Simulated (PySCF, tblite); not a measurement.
# C3H5FSe+ (doublet): geometry, infrared bands and EPR parameters

Wanted: the infrared bands and EPR parameters of C3H5FSe+ (doublet) (`FC1C[Se+]C1`), by calculation.

Computed with tblite 0.8.0 and PySCF 2.14.0, with density-fitted response routines of our own, on a single molecule in the gas phase. Atoms are numbered from 0 throughout.

### Step 1. Starting geometry

10 atoms, charge 1, multiplicity 2; geometry from: force field or distance geometry start.

Bonds of the start (Å): F0–C1 1.39, C1–C2 1.49, C2–Se3 1.96, Se3–C4 1.95, C4–C1 1.52, C1–H5 1.11, C2–H6 1.12, C2–H7 1.10, C4–H8 1.12, C4–H9 1.09.

### Step 2. Optimising the geometry with GFN2-xTB

Job settings and geometry (Å):

```
{"job": {"kind": "relax", "xc": "GFN2-xTB", "basis": "xTB"}, "charge": 1, "multiplicity": 2}
F      0.270100     1.422600     1.174600
C     -0.000200     0.133400     0.740500
C     -1.065100     0.014400    -0.299100
Se     0.121800     1.077300    -1.445300
C      1.021500    -0.229200    -0.318900
H     -0.049300    -0.585200     1.581100
H     -1.241100    -1.026000    -0.674200
H     -2.031300     0.480600    -0.068900
H      0.935400    -1.284300    -0.697300
H      2.046900     0.000900    -0.015000
```

Run with:

```sh
$ OMP_NUM_THREADS=1 python probes_run.py task.json out
```

This one command runs all jobs of the session in turn.

Output:

```text
step      E/eV     max force
  0    -444.62359    2.515
  1    -444.80470    1.084
  2    -444.92673    0.888
  3    -445.02330    0.549
  4    -445.04627    0.466
  5    -445.06864    0.419
  6    -445.08947    0.416
  7    -445.11663    0.508
  8    -445.13852    0.422
  9    -445.15583    0.337
 10    -445.17090    0.413
 11    -445.19078    0.438
 12    -445.21758    0.472
 13    -445.24056    0.465
 14    -445.25249    0.354
 15    -445.25928    0.231
 16    -445.26465    0.227
 17    -445.27005    0.212
 18    -445.27426    0.202
 19    -445.27730    0.203
 20    -445.27984    0.179
 21    -445.28262    0.184
 22    -445.28530    0.142
 23    -445.28703    0.131
 24    -445.28780    0.090
 25    -445.28848    0.071
 26    -445.28904    0.065
 27    -445.28963    0.063
 28    -445.29008    0.062
 29    -445.29046    0.072
 30    -445.29072    0.069
 31    -445.29093    0.046
 32    -445.29107    0.033
 33    -445.29116    0.026
 34    -445.29124    0.025
 35    -445.29134    0.037
 36    -445.29149    0.047
 37    -445.29166    0.054
 38    -445.29186    0.048
 39    -445.29213    0.084
 40    -445.29259    0.165
 41    -445.29232    0.147
 42    -445.29492    0.188
 43    -445.29695    0.173
 44    -445.29203    0.291
 45    -445.30119    0.150
 46    -445.30278    0.170
 47    -445.30808    0.205
 48    -445.30956    0.201
 49    -445.31175    0.090
 50    -445.31289    0.085
 51    -445.31406    0.065
 52    -445.31453    0.057
 53    -445.31496    0.045
 54    -445.31518    0.033
 55    -445.31527    0.021
 56    -445.31531    0.016
 57    -445.31534    0.014
 58    -445.31537    0.014
 59    -445.31538    0.012
 60    -445.31540    0.011
 61    -445.31541    0.010
```

Relaxation path: (not every step is listed)

```csv
step,energy from step 0 (eV),largest force (eV/Å)
0,0.0000,2.5145
1,-0.1811,1.0842
2,-0.3031,0.8885
3,-0.3997,0.5493
4,-0.4227,0.4662
5,-0.4451,0.4189
6,-0.4659,0.4163
7,-0.4930,0.5081
8,-0.5149,0.4218
12,-0.5940,0.4721
16,-0.6411,0.2267
20,-0.6562,0.1791
24,-0.6642,0.0897
28,-0.6665,0.0624
32,-0.6675,0.0333
36,-0.6679,0.0471
40,-0.6690,0.1651
44,-0.6684,0.2910
48,-0.6860,0.2012
52,-0.6909,0.0566
56,-0.6917,0.0157
57,-0.6918,0.0144
58,-0.6918,0.0139
59,-0.6918,0.0121
60,-0.6918,0.0107
61,-0.6918,0.0095
```

Distances of close pairs at the start and the end, largest changes first:

```csv
bond,before (Å),after (Å),change (Å)
C1–C2,1.493,1.534,+0.041
F0–C1,1.387,1.353,-0.034
C4–H8,1.124,1.091,-0.033
C2–H6,1.120,1.091,-0.029
C1–C4,1.516,1.535,+0.019
C2–Se3,1.963,1.950,-0.013
C1–H5,1.107,1.097,-0.010
Se3–C4,1.946,1.951,+0.005
```

The end geometry stands in the next job.

### Step 3. Vibrational analysis with GFN2-xTB

Job settings and geometry (Å):

```
{"job": {"kind": "ir", "xc": "GFN2-xTB", "basis": "xTB"}, "charge": 1, "multiplicity": 2}
F      0.098933     0.767110     1.649155
C     -0.018685    -0.162876     0.673560
C     -1.147599     0.165037    -0.312642
Se    -0.013414    -0.084101    -1.879133
C      1.153534    -0.125428    -0.316262
H     -0.140020    -1.132184     1.173045
H     -2.034697    -0.469304    -0.287229
H     -1.468870     1.206186    -0.212379
H      1.854018    -0.961632    -0.295493
H      1.725683     0.801847    -0.215149
```

Output:

```text
mode    cm-1     km/mol
  1      83.8     13.55
  2     348.6      7.06
  3     362.7      7.70
  4     465.2      0.76
  5     588.6     28.37
  6     672.6      0.18
  7     678.2      2.80
  8     801.5     10.29
  9     881.5      2.13
 10     930.7      0.05
 11    1011.3      0.28
 12    1054.8      5.87
 13    1115.7     72.97
 14    1133.7      3.86
 15    1162.9     74.57
 16    1175.4      0.01
 17    1266.0     16.64
 18    1337.8    106.47
 19    1354.8      2.20
 20    2914.6     24.35
 21    2944.2     23.12
 22    2946.3     30.79
 23    2979.1     16.70
 24    2981.2     26.49
```

Which atoms move in the most intense modes:

```csv
cm⁻¹,km/mol,atoms
589,28.4,"C4 36 %, C2 35 %, Se3 10 %"
1116,73.0,"C1 35 %, H6 17 %, H8 17 %, F0 12 %"
1163,74.6,"C1 21 %, H5 18 %"
1338,106.5,"H6 24 %, H8 23 %, H7 23 %, H9 22 %"
2915,24.4,H5 91 %
2944,23.1,"H9 61 %, H7 30 %"
2946,30.8,"H7 61 %, H9 29 %"
2981,26.5,H6 82 %
```

### Step 4. g tensor and hyperfine couplings: B3LYP/def2-TZVP-core+pcH-1

Same as in step 3 but for these lines:

```diff
@@ -1,2 +1,2 @@
-{"job": {"kind": "ir", "xc": "GFN2-xTB", "basis": "xTB"}, "charge": 1, "multiplicity": 2}
+{"job": {"kind": "epr", "basis": "pcH-1"}, "charge": 1, "multiplicity": 2}
 F      0.098933     0.767110     1.649155
```

Level: UKS B3LYP, def2-TZVP-core on Se, pcH-1 on C F H, non-relativistic, mean-field spin-orbit, GIAO.

Output:

```text
UKS, coarse grid
  cycle   1  E = -2618.33831713  |g| = 1.53e+00
  cycle   2  E = -2617.55722830  |g| = 1.49e+00
  cycle   3  E = -2618.08695488  |g| = 1.01e+00
  cycle   4  E = -2618.42638506  |g| = 2.31e-01
  cycle   5  E = -2618.44739473  |g| = 7.30e-02
  cycle   6  E = -2618.44940124  |g| = 1.70e-02
  cycle   7  E = -2618.44949546  |g| = 5.40e-03
  cycle   8  E = -2618.44950300  |g| = 3.84e-03
  cycle   9  E = -2618.44950986  |g| = 7.53e-04
UKS, final grid
  cycle   1  E = -2618.44953183  |g| = 9.63e-04
  cycle   2  E = -2618.44953103  |g| = 1.62e-03
  cycle   3  E = -2618.44953230  |g| = 9.90e-05
  cycle   4  E = -2618.44953230  |g| = 5.17e-05
  cycle   5  E = -2618.44953231  |g| = 2.67e-05
E = -2618.44953231 Eh   <S^2> = 0.7535 (exact 0.7500)
g shifts (ppm)      1          2          3
  rmc          -252       -252       -252
  gc            -30         52         49
  oz_so         548      83912     159096
  total         274      83721     158893
hyperfine (MHz)  atom isotope    a_iso     a_fc   dipolar eigenvalues
    0   19F       1.06       0.95     -1.96     -0.66      2.62
    1   13C       3.36       3.32     -1.36     -1.12      2.48
    2   13C     -12.45     -14.60     -4.87     -2.58      7.45
    3  77Se       9.26      14.02   -440.89   -416.36    857.26
    4   13C     -12.44     -14.59     -4.87     -2.56      7.43
    5    1H       9.17       9.10     -2.09     -1.62      3.71
    6    1H      59.86      59.66     -4.16     -2.46      6.62
    7    1H      92.29      92.26     -4.62     -2.46      7.08
    8    1H      60.02      59.83     -4.16     -2.45      6.61
    9    1H      91.75      91.72     -4.59     -2.49      7.08
```

Wall time 71 s (1 thread of Arm Neoverse V2, shared host); peak memory 0.91 GiB.

Principal g values 2.00259, 2.08604, 2.16121; g(iso) = 2.08328, against 2.00232 for a free electron.

Hyperfine couplings; where a row names several nuclei, a(iso) is their mean (it holds for fast rotation or exchange) and the dipolar term the largest among them:

```csv
nuclei,isotope,a(iso) (MHz),"a(iso) (G, at g = 2.0023)",largest dipolar term (MHz)
"H7, H9",1H,92.0,32.8,7.1
"H6, H8",1H,59.9,21.4,6.6
"C2, C4",13C,-12.4,-4.4,7.5
Se3,77Se,9.3,3.3,857.3
H5,1H,9.2,3.3,3.7
C1,13C,3.4,1.2,2.5
F0,19F,1.1,0.4,2.6
```

Mulliken spin populations:

```csv
atom,value (e)
F0,0.00
C1,0.01
C2,-0.04
Se3,0.95
C4,-0.04
H5,0.01
H6,0.02
H7,0.04
H8,0.02
H9,0.04
```

In first order the couplings over 0.8 MHz of 1H, 19F give 36 distinct lines over 112.1 G, if the averaged nuclei exchange fast; the same motion can average rows kept apart here too.

Orbitals, density, ELF and potential are computed afterwards from the orbital file.

ELF in a plane through or near 4 of the atoms.

Ten even steps from '0' (0.00) to '9' (0.91):
```
0000000000000000000000000000
0000000000000000000000000000
0000000000000000000000000000
0000000000000000000000000000
0000000000001221000000000000
0000000000012222100000000000
0000000000002221000000000000
0000000000014444100000000000
0000002333574554753322000000
0000026775599559955876200000
0000148993437448353998410000
0000037895246336525987300000
0000001224794224974321000000
0000000003664774663000000000
0000000003664773663000000000
0000000003686446863000000000
0000000002689999852000000000
0000000000246777420000000000
0000000000001221000000000000
0000000000000000000000000000
```
The map spans 9.1 Å across and 9.0 Å up, centred on the molecule. Atoms in the plane (x, y in Å): C1 (0.0, 0.7), C2 (1.2, -0.3), Se3 (0.0, -1.9), C4 (-1.2, -0.3).

log10 of the density (e/Å³) in the same plane.

Ten even steps from ' ' (-4.0) to '@' (2.1):
```
                                                        
                                                        
                                                        
                    ..::::----::::..                    
                  ..::--========--::..                  
                ..::--==++++++====--::..                
            ....::--====++++++++====--::....            
        ....::----====++********++====----::....        
      ..::----====++++****@@@@****++++====----::..      
    ..::::--==++************************++==--::::..    
    ..::----++++**##@@##********##%%##****++----::..    
    ..::::--++++****##************##****++++--::::..    
      ..::----==++++******####******++++==----::..      
        ..::----==++++**%%@@@@##**++++==----::..        
          ..::::--==++**##@@@@##**++==--::::..          
            ..::--==++++********++++==--::..            
            ....::--====++++++++====--::....            
                ..::----========----::..                
                  ....::::::::::::::..                  
                      ............                      
```
The map spans 9.1 Å across and 9.0 Å up, centred on the molecule. Atoms in the plane (x, y in Å): C1 (0.0, 0.7), C2 (1.2, -0.3), Se3 (0.0, -1.9), C4 (-1.2, -0.3).

On the surface of density 0.002 e/bohr³ the electrostatic potential runs from 2.66 V near F0 to 6.56 V near H5.

The spin density lies nearest to Se3 81 %.

### Step 5. Summary of results

| quantity | value |
| --- | --- |
| strongest single infrared mode (GFN2-xTB) | 1338 cm⁻¹, 106 km/mol |
| zero-point energy (GFN2-xTB) | 44.6 kcal/mol |
| g(iso) (B3LYP) | 2.08328 |
| ⟨S²⟩ | 0.753 (exact 0.75) |
| largest a(iso) (averaged by class) | 1H on H7, H9, 92.0 MHz |

In words: The optimisation took 61 steps and gained 0.692 eV; among the close pairs (by a distance rule), C1–C2 changed most, from 1.493 to 1.534 Å. All 24 modes are real, so the xTB geometry is a minimum. The strongest single mode, at 1338 cm⁻¹, has its largest shares on H6, H8, H7 and H9 (the list is cut at 4 atoms). Unscaled tight-binding wavenumbers are off by several per cent, some by more. Its intensities can rank the bands wrongly. Se3 carries the largest spin population, 0.95 e. The isotropic g lies 81.0 ppt above the free-electron value. The hyperfine terms hold no scalar relativity, which the heavier nuclei need. The conformer search found further structures of the same energy, which may be mirror or relabelled copies of this one.
